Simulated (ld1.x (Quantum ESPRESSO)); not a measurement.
# Pseudopotential generation for Ac: TM, PBE

Aim: build the potential from the settings below, then test how well it stands in for the atom: other configurations, scattering, ghost states and the plane-wave cutoff that it needs.

Program: ld1.x (Quantum ESPRESSO) 7.5. Reference atom: PBE, scalar-relativistic, spherical and spin-unpolarised. All values are calculated.

## Step 1: The atom and the settings

Typed settings, in words:

```
element                 : actinium (Ac, Z = 89)
type                    : norm-conserving Troullier–Martins (Kleinman–Bylander form)
frozen core             : [Rn]
valence charge          : 3
reference configuration : 6d1 7s2 7p0
partial waves           : 7s (bound): rc 4.05 bohr; 6d (bound): rc 3.80 bohr; 5f channel at 0.35 Ry: rc 3.45 bohr; 7p (bound, empty): rc 3.60 bohr
local potential         : the p channel
core correction         : a·sin(br)/r model core, default radius (core density twice the valence density)
```

The outer shells as boxes (Hund's rule for the drawing; the calculation is spin-unpolarised):

```
[Rn] core
6d [↑ ][  ][  ][  ][  ]
7s [↑↓]
7p [  ][  ][  ]
```

## Step 2: The generation run

Ac.in

```
 &input
   title='Ac', zed=89., rel=1, dft='PBE', iswitch=3,
   config='[Rn] 5f-2 6d1 7s2 7p0',
   nld=4, rlderiv=4.40, eminld=-2.0, emaxld=5.0, deld=0.02
 /
 &inputp
   pseudotype=2, tm=.true., lloc=1,
   nlcc=.true.,
   file_pseudopw='Ac.UPF', file_wfcaegen='ae.wfc', file_wfcncgen='nc.wfc', file_beta='beta', file_chi='chi'
 /
4
7S  1  0   2.00   0.00  4.05  4.05  0.0
6D  3  2   1.00   0.00  3.80  3.80  0.0
5F  4  3  -2.00   0.35  3.45  3.45  0.0
7P  2  1   0.00   0.00  3.60  3.60  0.0
 &test
   configts(1)='6d1 7s2 7p0'
 /
```

Run with:

```sh
$ ld1.x < Ac.in > Ac.out
```

What the program wrote to Ac.out (without the banner and most projector matrices):

```text
     Program LD1 v.7.5
     --------------------------- All-electron run ----------------------------

     Ac
     scalar relativistic calculation

     atomic number is 89.00
     dft =PBE   lsd =0 sic =0 latt =0  beta=0.20 tr2=1.0E-14
     Exchange-correlation= PBE
                           (   1   4   3   4   0   0   0)
     mesh =1289 r(mesh) = 100.62127 a.u. xmin = -7.00 dx = 0.01250
     1 Ry =  13.60569312 eV, c = 137.03599908

     n l     nl                  e(Ry)          e(Ha)          e(eV)
     1 0     1S 1( 2.00)     -7873.5173     -3936.7586   -107124.6601
     2 0     2S 1( 2.00)     -1453.4931      -726.7466    -19775.7817
     2 1     2P 1( 6.00)     -1219.9261      -609.9631    -16597.9405
     3 0     3S 1( 2.00)      -362.4540      -181.2270     -4931.4373
     3 1     3P 1( 6.00)      -297.0770      -148.5385     -4041.9378
     4 0     4S 1( 2.00)       -90.0625       -45.0313     -1225.3629
     4 1     4P 1( 6.00)       -68.6904       -34.3452      -934.5801
     3 2     3D 1(10.00)      -237.6221      -118.8111     -3233.0140
     5 0     5S 1( 2.00)       -19.3143        -9.6571      -262.7838
     5 1     5P 1( 6.00)       -12.8720        -6.4360      -175.1327
     4 2     4D 1(10.00)       -46.2487       -23.1244      -629.2460
     6 0     6S 1( 2.00)        -2.9832        -1.4916       -40.5879
     5 2     5D 1(10.00)        -5.8894        -2.9447       -80.1288
     4 3     4F 1(14.00)       -22.1056       -11.0528      -300.7615
     6 1     6P 1( 6.00)        -1.4789        -0.7394       -20.1211
     6 2     6D 1( 1.00)        -0.1655        -0.0828        -2.2521
     7 0     7S 1( 2.00)        -0.2899        -0.1450        -3.9448
     7 1     7P 1( 0.00)        -0.0870        -0.0435        -1.1843

     final scf error:  8.0E-15 reached in  30 iterations

     Etot =  -51407.762214 Ry,  -25703.881107 Ha, -699438.236826 eV

     Ekin =   59735.427838 Ry,   29867.713919 Ha,  812741.899737 eV
     Encl = -129524.662602 Ry,  -64762.331301 Ha,-1762272.811219 eV
     Eh   =   19271.067127 Ry,    9635.533563 Ha,  262196.225477 eV
     Exc  =    -889.594577 Ry,    -444.797289 Ha,  -12103.550820 eV

     normalization and overlap integrals

     s(1S/1S) =  1.000000  <r> =   0.0143  <r2> =    0.0003  r(max) =   0.0086
     s(2S/2S) =  1.000000  <r> =   0.0602  <r2> =    0.0043  r(max) =   0.0510
     s(2P/2P) =  1.000000  <r> =   0.0556  <r2> =    0.0038  r(max) =   0.0428
     s(3S/3S) =  1.000000  <r> =   0.1552  <r2> =    0.0276  r(max) =   0.1439
     s(3P/3P) =  1.000000  <r> =   0.1588  <r2> =    0.0293  r(max) =   0.1457
     s(4S/4S) =  1.000000  <r> =   0.3376  <r2> =    0.1286  r(max) =   0.3203
     s(4P/4P) =  1.000000  <r> =   0.3625  <r2> =    0.1492  r(max) =   0.3409
     s(3D/3D) =  1.000000  <r> =   0.1442  <r2> =    0.0243  r(max) =   0.1193
     s(5S/5S) =  1.000000  <r> =   0.7140  <r2> =    0.5696  r(max) =   0.6780
     s(5P/5P) =  1.000000  <r> =   0.8047  <r2> =    0.7266  r(max) =   0.7493
     s(4D/4D) =  1.000000  <r> =   0.3773  <r2> =    0.1639  r(max) =   0.3452
     s(6S/6S) =  1.000000  <r> =   1.5994  <r2> =    2.8576  r(max) =   1.4533
     s(5D/5D) =  1.000000  <r> =   0.9607  <r2> =    1.0495  r(max) =   0.8597
     s(4F/4F) =  1.000000  <r> =   0.3787  <r2> =    0.1688  r(max) =   0.3009
     s(6P/6P) =  1.000000  <r> =   1.9756  <r2> =    4.3956  r(max) =   1.7531
     s(6D/6D) =  1.000000  <r> =   3.5567  <r2> =   15.1206  r(max) =   2.6482
     s(7S/7S) =  1.000000  <r> =   4.3386  <r2> =   21.2421  r(max) =   3.7579
     s(7P/7P) =  1.000000  <r> =   6.3304  <r2> =   45.8454  r(max) =   5.2011

     ------------------------ End of All-electron run ------------------------

     --------------------- Generating NC pseudopotential ---------------------

      Generating local pot.: lloc=1, matching radius rcloc =   3.6000

      Computing core charge for nlcc:

       r > 2.82 : true rho core
       r < 2.82 : rho core = a sin(br)/r    a=   1.19  b=   0.96

      Integrated core pseudo-charge :   4.39

      Wfc   7S  rcut= 4.000  Using Troullier-Martins method

      Wfc   6D  rcut= 3.805  Using Troullier-Martins method

      Wfc   5F  rcut= 3.443  Using Troullier-Martins method

     ------------------- End of pseudopotential generation -------------------

     [... the all-electron block is printed once more ...]


     Computing logarithmic derivative in   4.39353
     Computing logarithmic derivative in   4.39353
     Computing the partial wave expansion
     R is outside the sphere for l=    0 j= 0.00
       no projector for channel:   1
     R is outside the sphere for l=    2 j= 0.00
     R is outside the sphere for l=    3 j= 0.00

     ---------------------- Testing the pseudopotential ----------------------

     Ac
     scalar relativistic calculation

     atomic number is 89.00   valence charge is  3.00
     dft =PBE   lsd =0 sic =0 latt =0  beta=0.20 tr2=1.0E-14
     mesh =1289 r(mesh) = 100.62127 xmin = -7.00 dx = 0.01250

     n l     nl             e AE (Ry)        e PS (Ry)    De AE-PS (Ry)
     3 2     6D   1( 1.00)       -0.16552       -0.16552        0.00000
     1 0     7S   1( 2.00)       -0.28994       -0.28994        0.00000
     2 1     7P   1( 0.00)       -0.08705       -0.08706        0.00001

     eps = 1.4E-17  iter =  4

     Etot =  -51407.762214 Ry,  -25703.881107 Ha, -699438.236826 eV
     Etotps =    -5.156724 Ry,      -2.578362 Ha,     -70.160803 eV

     Ekin =       1.327439 Ry,       0.663719 Ha,      18.060721 eV
     Encl =      -2.973086 Ry,      -1.486543 Ha,     -40.450899 eV
     Ehrt =       1.981982 Ry,       0.990991 Ha,      26.966243 eV
     Ecxc =      -3.781531 Ry,      -1.890765 Ha,     -51.450350 eV
     (Ecc =      -2.588597 Ry,      -1.294298 Ha,     -35.219653 eV)
     Epseu=      -1.711528 Ry,      -0.855764 Ha,     -23.286518 eV

     ---------------------- End of pseudopotential test ----------------------
```

It took 1.7 s on 1 thread of Neoverse-V2, shared host. (Generation and the later configuration tests together.)

All-electron and pseudo partial waves u(r) = r·R(r), from the program's wave files:

```tsv
r (bohr)	6d AE	6d PS	7p AE	7p PS
0.202	0.0826	0.0014	-0.0313	0.0085
0.405	0.0500	0.0111	-0.0041	0.0317
0.607	-0.2014	0.0353	0.1155	0.0630
0.810	-0.2441	0.0779	0.0671	0.0943
1.012	-0.1301	0.1379	-0.0464	0.1178
1.215	0.0373	0.2119	-0.1408	0.1301
1.418	0.1992	0.2925	-0.1890	0.1317
1.620	0.3318	0.3711	-0.1933	0.1266
1.822	0.4309	0.4410	-0.1652	0.1197
2.025	0.4991	0.4969	-0.1158	0.1149
2.228	0.5412	0.5363	-0.0552	0.1152
2.430	0.5630	0.5591	0.0094	0.1226
2.632	0.5699	0.5678	0.0736	0.1387
2.835	0.5661	0.5653	0.1349	0.1650
3.037	0.5550	0.5547	0.1910	0.2008
3.240	0.5387	0.5387	0.2417	0.2434
3.442	0.5193	0.5193	0.2862	0.2862
3.645	0.4976	0.4976	0.3248	0.3248
3.847	0.4746	0.4746	0.3574	0.3574
4.050	0.4508	0.4508	0.3844	0.3844
4.252	0.4268	0.4268	0.4060	0.4060
4.455	0.4027	0.4027	0.4226	0.4226
4.658	0.3788	0.3788	0.4347	0.4347
4.860	0.3555	0.3555	0.4425	0.4425
5.062	0.3328	0.3328	0.4467	0.4467
5.265	0.3108	0.3108	0.4477	0.4477
```

(Part 1 of 2 ends here.)
